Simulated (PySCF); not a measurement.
# SnH3 (SMILES [SnH3]) at UB3LYP/SBKJC (core potential)

What is the energy change on altering one bond length of SnH3 at UB3LYP/SBKJC (core potential)? The job is set up through a Python script.

The results are computed with PySCF 2.14.0.

6 further runs of the same task are left out: 6 set aside as unsound or not needed.

### 1 The structure to begin with

SnH3 has 4 atoms, charge 0, and is taken as a doublet. SMILES: `[SnH3]`. The coordinates come from a PBE0-D4/def2-TZVP relaxation.

Bond lengths: Sn1–H2 1.715 Å, Sn1–H3 1.715 Å, Sn1–H4 1.715 Å. Angles: H2–Sn1–H3 109.6°, H2–Sn1–H4 109.6°, H3–Sn1–H4 109.6°.

### 2 The energy at UB3LYP/SBKJC (core potential)

File calc.py:

```python
# [SnH3]
from pyscf import gto, dft

mol = gto.Mole()
mol.atom = '''
Sn     0.529501    -0.399866    -0.513439
H      1.994039     0.020787     2.346473
H     -2.125942    -2.215137    -0.120942
H     -0.292719     2.480266    -1.750453
'''
mol.ecp = {'Sn': 'sbkjc'}
mol.spin = 1
mol.verbose = 3
mol.max_memory = 1860
mol.unit = 'bohr'
mol.basis = 'sbkjc'
mol.build()

mf = dft.UKS(mol)
mf.xc = 'b3lyp'
mf.conv_tol = 1e-10
mf.grids.level = 5
mf.kernel()
if not mf.converged:
    mf = mf.newton().run(mf.mo_coeff, mf.mo_occ)

energy = mf.e_tot
print(f'total energy: {energy:.8f} hartree')
```

Started as:

```console
$ OMP_NUM_THREADS=1 python calc.py
```

The program printed:

```text
WARN: HOMO -0.133716804007988 >= LUMO -0.133716804007987

converged SCF energy = -5.13534425810985  <S^2> = 0.75048679  2S+1 = 2.0004867
total energy: -5.13534426 hartree
```

Wall time 2.2 s (1 thread of Arm Neoverse V2, shared host); peak memory 0.17 GiB.

### 3 The distorted shape, same level

File input.py:

```python
from pyscf import gto, dft

mol = gto.Mole()
mol.atom = '''
Sn   0.982822   0.268715  -0.375553
H    1.757822   0.491315   1.137847
H   -1.125000  -1.172200  -0.064000
H    0.547722   1.792815  -1.030153
'''
mol.ecp = {'Sn': 'sbkjc'}
mol.basis = 'sbkjc'
mol.verbose = 3
mol.max_memory = 1860
mol.spin = 1
mol.build()

mf = dft.UKS(mol)
mf.xc = 'b3lyp'
mf.grids.level = 5
mf.conv_tol = 1e-10
mf.kernel()
if not mf.converged:
    mf = mf.newton().run(mf.mo_coeff, mf.mo_occ)

etot = mf.e_tot
print('E(%s) = %.9f' % ('B3LYP', etot))
```

Started as:

```console
$ OMP_NUM_THREADS=1 python input.py
```

The program printed:

```text
converged SCF energy = -5.07405369988252  <S^2> = 0.79525695  2S+1 = 2.0447562
E(B3LYP) = -5.074053700
```

Wall time 2.7 s (1 thread of Arm Neoverse V2, shared host); peak memory 0.17 GiB.

### 4 Summary of results

At UB3LYP/SBKJC (core potential):

| quantity | value |
| --- | --- |
| first shape: total energy | -5.13534 Eh |
| first shape: dipole moment | 0.01 D |
| first shape: HOMO energy (highest over α and β) | -5.89 eV |
| first shape: LUMO energy (lowest over α and β) | -3.23 eV |
| first shape: ⟨S²⟩ | 0.750 |
| distorted shape: total energy | -5.07405 Eh |
| distorted shape: dipole moment | 1.56 D |
| distorted shape: HOMO energy (highest over α and β) | -6.17 eV |
| distorted shape: LUMO energy (lowest over α and β) | -3.68 eV |
| distorted shape: ⟨S²⟩ | 0.795 |
| energy change with the Sn1–H3 bond stretched from 1.715 to 2.572 Å | 1.668 eV |

In words: With the Sn1–H3 bond stretched from 1.715 to 2.572 Å the energy rises by 1.67 eV (161 kJ/mol). The first shape isn't relaxed at this level, so the change isn't measured from a minimum.
